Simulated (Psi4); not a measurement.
**CuCO (SMILES [O+]#[C-]->[Cu]) at UN12/6-31G (density fitting)**

Aim: the vertical ionisation energy of CuCO at UN12/6-31G (density fitting), from 2 runs. The job is set up through a Python script.

The results are computed with Psi4 1.11.

5 further runs of the same task are left out: 1 that didn't finish, 4 set aside as unsound or not needed.

## Step 1: The molecule

CuCO: 3 atoms, total charge 0, spin state doublet. SMILES: `[O+]#[C-]->[Cu]`. Geometry: a GFN2-xTB relaxation, a rough one for these elements and not checked as a minimum.

Bond lengths: Cu1–C2 1.813 Å, C2–O3 1.199 Å. Angles: Cu1–C2–O3 180.0°.

## Step 2: Energy and gradient at UN12/6-31G (density fitting)

job.py reads:

```python
import psi4

psi4.set_memory('1600 MB')
psi4.set_num_threads(1)
psi4.set_output_file('psi4.out', False)

mol = psi4.geometry("""
0 2
Cu    -0.015250     0.020630    -1.608240
C      0.002160    -0.002740     0.204610
O      0.013100    -0.017890     1.403630
units angstrom
no_reorient
no_com
""")

options = {'basis': '6-31G', 'reference': 'uks', 'level_shift': 0.3, 'level_shift_cutoff': 1e-09, 'd_convergence': 1e-06, 'maxiter': 150}
psi4.set_options(options)

e, wfn = psi4.gradient('n12', molecule=mol, return_wfn=True)
print('gradient / Eh bohr^-1')
print(e.np.round(6))
print(f'energy = {wfn.energy():.10f} Eh')
```

Command:

```
$ python job.py
```

psi4.out:

```text
[...]
  Running in c1 symmetry.
[...]
  Nuclear repulsion =  112.723078028422719
[...]
  Multiplicity = 2
[...]
  Nalpha       = 22
  Nbeta        = 21
[...]
    Number of basis functions: 47
[...]
   @DF-UKS iter   1: -1750.85831519567409    8.13862e-01   7.53864e-02 DIIS/ADIIS/SHIFT
[...]
   @DF-UKS iter  73: -1754.20066214405460   -4.99722e-09   7.94528e-07 DIIS/SHIFT
[...]
   @S^2 Observed:                7.512073119E-01
[...]
    Orbital Energies [Eh]
    ---------------------
    Alpha Occupied:
       1A   -321.106888     2A    -38.352441     3A    -33.925111
       4A    -33.912429     5A    -33.912406     6A    -18.868960
       7A    -10.102834     8A     -4.075930     9A     -2.676826
      10A     -2.654840    11A     -2.654801    12A     -1.056038
      13A     -0.520077    14A     -0.418375    15A     -0.411645
      16A     -0.411645    17A     -0.231332    18A     -0.231322
      19A     -0.221792    20A     -0.204239    21A     -0.204238
      22A     -0.120827
    Alpha Virtual:
      23A      0.187927    24A      0.187929    25A      0.299107
[...]
  @DF-UKS Final Energy: -1754.20066214405460
   => Energetics <=
    Nuclear Repulsion Energy =            112.7230780284227194
    One-Electron Energy =               -2667.2145333847420261
    Two-Electron Energy =                 882.3307225353046306
    DFT Exchange-Correlation Energy =     -82.0399293230398428
    Empirical Dispersion Energy =           0.0000000000000000
    VV10 Nonlocal Energy =                  0.0000000000000000
    Total Energy =                      -1754.2006621440546041
[...]
 Multipole Moments:
 ------------------------------------------------------------------------------------
     Multipole            Electronic (a.u.)      Nuclear  (a.u.)        Total (a.u.)
 ------------------------------------------------------------------------------------
 L = 1.  Multiply by 2.5417464519 to convert [e a0] to [Debye]
 Dipole X            :          0.6164156           -0.6131972            0.0032184
 Dipole Y            :         -0.8323506            0.8290417           -0.0033088
 Dipole Z            :         64.7993155          -64.5951097            0.2042057
 Magnitude           :                                                    0.2042579
[...]
  -Total Gradient:
     Atom            X                  Y                   Z
    ------   -----------------  -----------------  -----------------
       1       -0.000209529447     0.000310808699    -0.025642753239
       2       -0.000386700466     0.000465728050    -0.033344328007
       3        0.000594567908    -0.000775157373     0.058924182870
[...]
```

On the terminal:

```text
gradient / Eh bohr^-1
[[-0.00021   0.000311 -0.025643]
 [-0.000387  0.000466 -0.033344]
 [ 0.000595 -0.000775  0.058924]]
energy = -1754.2006621441 Eh
```

It took 9 s on 1 thread of Intel Xeon 6975P-C (Granite Rapids), shared host; peak memory 0.28 GiB.

## Step 3: The singlet cation

ccuo.xyz reads:

```xyz
3
CCuO
Cu    -0.015250     0.020630    -1.608240
C      0.002160    -0.002740     0.204610
O      0.013100    -0.017890     1.403630
```

run.py reads:

```python
import psi4

psi4.set_memory(1600000000)
psi4.set_num_threads(1)
psi4.core.set_output_file('output.dat', False)

with open('ccuo.xyz') as f:
    atoms = ''.join(f.readlines()[2:])
mol = psi4.geometry('1 1\n' + atoms + 'no_reorient\nno_com')

options = {'basis': '6-31G', 'reference': 'uks'}
psi4.set_options(options)

energy_value, wavefunction = psi4.gradient('n12', return_wfn=True)
print('gradient / Eh bohr^-1')
print(energy_value.np.round(6))
print(f'energy = {wavefunction.energy():.10f} Eh')
```

Command:

```
$ python run.py
```

output.dat:

```text
[...]
  Running in c1 symmetry.
[...]
  Nuclear repulsion =  112.723078028422719
[...]
  Multiplicity = 1
[...]
  Nalpha       = 21
  Nbeta        = 21
[...]
    Number of basis functions: 47
[...]
   @DF-UKS iter   1: -1750.94874421954319    7.23433e-01   7.34106e-02 DIIS/ADIIS
[...]
   @DF-UKS iter  14: -1753.96110090207617   -3.18323e-12   3.40075e-09 DIIS
[...]
   @S^2 Observed:                1.421085472E-14
[...]
    Orbital Energies [Eh]
    ---------------------
    Alpha Occupied:
       1A   -321.347635     2A    -38.588053     3A    -34.159600
       4A    -34.149409     5A    -34.149409     6A    -19.097139
       7A    -10.336470     8A     -4.322231     9A     -2.923151
      10A     -2.901951    11A     -2.901951    12A     -1.274096
      13A     -0.736610    14A     -0.637074    15A     -0.623435
      16A     -0.623435    17A     -0.476387    18A     -0.476387
      19A     -0.464949    20A     -0.452422    21A     -0.452421
    Alpha Virtual:
      22A     -0.354847    23A     -0.329791    24A     -0.329791
      25A     -0.194115    26A     -0.194115    27A     -0.131509
[...]
  @DF-UKS Final Energy: -1753.96110090207617
   => Energetics <=
    Nuclear Repulsion Energy =            112.7230780284227194
    One-Electron Energy =               -2657.0566450842443373
    Two-Electron Energy =                 872.2325941036951917
    DFT Exchange-Correlation Energy =     -81.8601279499496144
    Empirical Dispersion Energy =           0.0000000000000000
    VV10 Nonlocal Energy =                  0.0000000000000000
    Total Energy =                      -1753.9611009020761685
[...]
 Multipole Moments:
 ------------------------------------------------------------------------------------
     Multipole            Electronic (a.u.)      Nuclear  (a.u.)        Total (a.u.)
 ------------------------------------------------------------------------------------
 L = 1.  Multiply by 2.5417464519 to convert [e a0] to [Debye]
 Dipole X            :          0.5840260           -0.6131972           -0.0291712
 Dipole Y            :         -0.7896118            0.8290417            0.0394300
 Dipole Z            :         61.5229411          -64.5951097           -3.0721687
 Magnitude           :                                                    3.0725602
[...]
  -Total Gradient:
     Atom            X                  Y                   Z
    ------   -----------------  -----------------  -----------------
       1       -0.000293972708     0.000392226103    -0.030303655782
       2       -0.000567507655     0.000805790481    -0.064760253338
       3        0.000872605463    -0.001212800190     0.096203017859
[...]
```

On the terminal:

```text
gradient / Eh bohr^-1
[[-0.000294  0.000392 -0.030304]
 [-0.000568  0.000806 -0.06476 ]
 [ 0.000873 -0.001213  0.096203]]
energy = -1753.9611009021 Eh
```

It took 3.6 s on 1 thread of Intel Xeon 6975P-C (Granite Rapids), shared host; peak memory 0.28 GiB.

## Step 4: What came out

At UN12/6-31G (density fitting):

| quantity | value |
| --- | --- |
| doublet CuCO: total energy | -1754.20066 Eh |
| doublet CuCO: dipole moment | 0.52 D |
| doublet CuCO: HOMO energy (highest over α and β) | -3.29 eV |
| doublet CuCO: ⟨S²⟩ | 0.751 |
| doublet CuCO: largest force on an atom | 3.030 eV/Å |
| singlet cation: total energy | -1753.96110 Eh |
| singlet cation: HOMO energy | -12.31 eV |
| singlet cation: LUMO energy | -9.66 eV |
| singlet cation: HOMO–LUMO gap | 2.66 eV |
| singlet cation: largest force on an atom | 4.948 eV/Å |
| vertical ionisation energy (to the singlet cation) | 6.519 eV |

What this shows: The vertical ionisation energy comes to 6.52 eV (150 kcal/mol). The largest force (doublet CuCO) is 3.03 eV/Å: the shape isn't a stationary point for this species at this level. Only the singlet of the ionised species was computed; a triplet could lie lower.
